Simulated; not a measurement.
# CH₄BClOS: geometry optimisation

Aim: relax CH₄BClOS at this level.

Program: an electronic-structure code. Level of theory: RKS PBE0-D4/def2-SVP. These are calculated values, not measurements.

### Step 1. The starting structure

SMILES `CSB(O)Cl`, 9 atoms, charge 0, spin multiplicity 1.

Atoms are counted from 1 here; the program's logs count them from 0.

Bond lengths: C1–S2 1.832 Å, C1–H6 1.106 Å, C1–H7 1.106 Å, C1–H8 1.106 Å, S2–B3 1.804 Å, B3–O4 1.362 Å, B3–Cl5 1.787 Å, O4–H9 0.975 Å. Angles: S2–C1–H6 106.8°, S2–C1–H7 110.9°, S2–C1–H8 110.8°, H6–C1–H7 109.4°, H6–C1–H8 109.5°, H7–C1–H8 109.4°, C1–S2–B3 101.2°, S2–B3–O4 121.2°, S2–B3–Cl5 117.7°, O4–B3–Cl5 121.1°, B3–O4–H9 112.1°.

Coordinates:

```
C     1.16450   -0.16722    1.02815
S     0.96400    0.88274   -0.46011
B    -0.68372    0.39866   -1.01243
O    -1.40893   -0.53443   -0.33534
Cl   -1.33180    1.18595   -2.47976
H     2.17390    0.03791    1.43096
H     0.40557    0.08384    1.79276
H     1.08219   -1.23894    0.76776
H    -2.27723   -0.69471   -0.74908
```

### Step 2. Relaxation

Input file input.yaml:

```yaml
crystal:
  periodic: [false, false, false]
  atoms:
    - { symbol: C, position_ang: [1.164505, -0.167218, 1.028146] }
    - { symbol: S, position_ang: [0.964002, 0.882743, -0.46011] }
    - { symbol: B, position_ang: [-0.683718, 0.398656, -1.012427] }
    - { symbol: O, position_ang: [-1.408929, -0.53443, -0.335338] }
    - { symbol: Cl, position_ang: [-1.331799, 1.185946, -2.479764] }
    - { symbol: H, position_ang: [2.173905, 0.037912, 1.430957] }
    - { symbol: H, position_ang: [0.405573, 0.083842, 1.792758] }
    - { symbol: H, position_ang: [1.082193, -1.238936, 0.767756] }
    - { symbol: H, position_ang: [-2.277231, -0.694715, -0.749078] }
basis:
  gaussian: { orbitals: def2-SVP }
hamiltonian:
  xc: pbe0
  dispersion: d4
output:
  forces: true
relax:
  f_tol: 0.003
  max_steps: 120
```

Command:

```console
$ dft run input.yaml --threads 1 --pin off --max-ram 2560MiB --backend cpu --events-out ev --progress --plain --runs-dir out
```

What it wrote, shortened:

```text
Warning: RAYON_NUM_THREADS=1 ignored (pool sized by the plan → 1); use --threads N
[...]
Functional definition: PBE0
[...]
1036 factors; integrals over basis functions are off by at most 3.3e-4 eV
[...]
mean field -27164.67385704 eV, -998.2833513690 hartree, gradient 8.3e-5 eV, S^2 0.000000; 0 other end points of the search recorded, 0 dependent functions left out
[...]
reference -27164.67388132 eV, -998.2833522612 hartree; 28, 28 occupied and 70, 70 virtual orbitals, 1036 factors
relax step   1: F+E_penalty+E_count = -27164.85566688 eV  Δ(F+E_penalty+E_count) = +0.000e0 eV  max|allowed force component| = 5.554e-1 eV/Å  Δτ_max = 0.0000 Å  (26 SCF iters, accepted)
[...]
relax step   3: F+E_penalty+E_count = -27164.87119631 eV  Δ(F+E_penalty+E_count) = -1.559e-3 eV  max|allowed force component| = 7.251e-2 eV/Å  Δτ_max = 0.0104 Å  (31 SCF iters, accepted)
[...]
relax step   5: F+E_penalty+E_count = -27164.87034718 eV  Δ(F+E_penalty+E_count) = +9.449e-4 eV  max|allowed force component| = 9.798e-2 eV/Å  Δτ_max = 0.0236 Å  (31 SCF iters, rejected (line search))
[...]
relax step   7: F+E_penalty+E_count = -27164.87183565 eV  Δ(F+E_penalty+E_count) = -5.101e-6 eV  max|allowed force component| = 3.971e-4 eV/Å  Δτ_max = 0.0030 Å  (23 SCF iters, accepted)
[...]
relax step   9: F+E_penalty+E_count = -27164.87183943 eV  Δ(F+E_penalty+E_count) = -1.519e-6 eV  max|allowed force component| = 4.320e-3 eV/Å  Δτ_max = 0.0030 Å  (21 SCF iters, accepted)
[...]
relax step  10: F+E_penalty+E_count = -27164.87184126 eV  Δ(F+E_penalty+E_count) = -1.828e-6 eV  max|allowed force component| = 2.515e-3 eV/Å  Δτ_max = 0.0046 Å  (23 SCF iters, accepted)
1036 factors; integrals over basis functions are off by at most 3.1e-4 eV
mean field -27164.68922741 eV, -998.2839162195 hartree, gradient 9.1e-6 eV, S^2 0.000000; 1 other end points of the search recorded, 0 dependent functions left out
[...]
reference -27164.68925161 eV, -998.2839171090 hartree; 28, 28 occupied and 70, 70 virtual orbitals, 1036 factors
Total energy: -27164.87186547 eV, -998.2906280444 hartree
Atom 0 at     1.157546    -0.168677     1.018455 Å, force     0.000020    -0.000528     0.000924 eV/Å
Atom 1 at     0.964339     0.869881    -0.459412 Å, force     0.000205     0.000737    -0.000784 eV/Å
Atom 2 at    -0.678075     0.396927    -1.006059 Å, force     0.000175    -0.002426     0.002515 eV/Å
Atom 3 at    -1.403320    -0.520008    -0.332173 Å, force     0.001039     0.001211    -0.001188 eV/Å
Atom 4 at    -1.323579     1.174362    -2.466564 Å, force    -0.000153     0.000792    -0.000716 eV/Å
Atom 5 at     2.149897     0.049769     1.433550 Å, force    -0.001058    -0.000043    -0.000540 eV/Å
Atom 6 at     0.389796     0.068136     1.766284 Å, force     0.000669    -0.000285    -0.000626 eV/Å
Atom 7 at     1.097681    -1.233491     0.758958 Å, force     0.000007     0.000761     0.000369 eV/Å
Atom 8 at    -2.265784    -0.683101    -0.730140 Å, force    -0.000904    -0.000220     0.000047 eV/Å
Dipole moment:    -0.214313    -0.321033     0.263536 e Å
```

Run time: 44 s. Hardware: 1 thread of Arm Neoverse V2, shared host; peak memory 0.21 GiB.

Relaxation path:

```
step  energy from step 1 (eV)  largest force component (eV/Å)
   1                   0.0000                          0.5554
   2                  -0.0140                          0.1972
   3                  -0.0155                          0.0725
   4                  -0.0156                          0.0686
   5                  -0.0147                          0.0980
   6                  -0.0162                          0.0063
   7                  -0.0162                          0.0004
   8                  -0.0162                          0.0039
   9                  -0.0162                          0.0043
  10                  -0.0162                          0.0025
```

Bonds that changed most:

```csv
bond,before (Å),after (Å),change (Å)
C1–S2,1.832,1.817,-0.016
B3–O4,1.362,1.349,-0.013
O4–H9,0.975,0.964,-0.011
B3–Cl5,1.787,1.776,-0.011
S2–B3,1.804,1.794,-0.010
C1–H7,1.106,1.098,-0.009
C1–H6,1.106,1.098,-0.008
C1–H8,1.106,1.098,-0.008
```

### Step 3. Summary of results

| quantity | value |
| --- | --- |
| energy gained | 0.0162 eV |
| root mean square move | 0.021 Å |
| dipole moment | 2.24 D |

In words: Bond lengths: C1–S2 1.817 Å, C1–H6 1.098 Å, C1–H7 1.098 Å, C1–H8 1.098 Å, S2–B3 1.794 Å, B3–O4 1.349 Å, B3–Cl5 1.776 Å, O4–H9 0.964 Å. Angles: S2–C1–H6 106.9°, S2–C1–H7 110.9°, S2–C1–H8 110.9°, H6–C1–H7 109.4°, H6–C1–H8 109.4°, H7–C1–H8 109.4°, C1–S2–B3 101.2°, S2–B3–O4 121.3°, S2–B3–Cl5 117.9°, O4–B3–Cl5 120.9°, B3–O4–H9 112.9°. No frequencies were computed here.
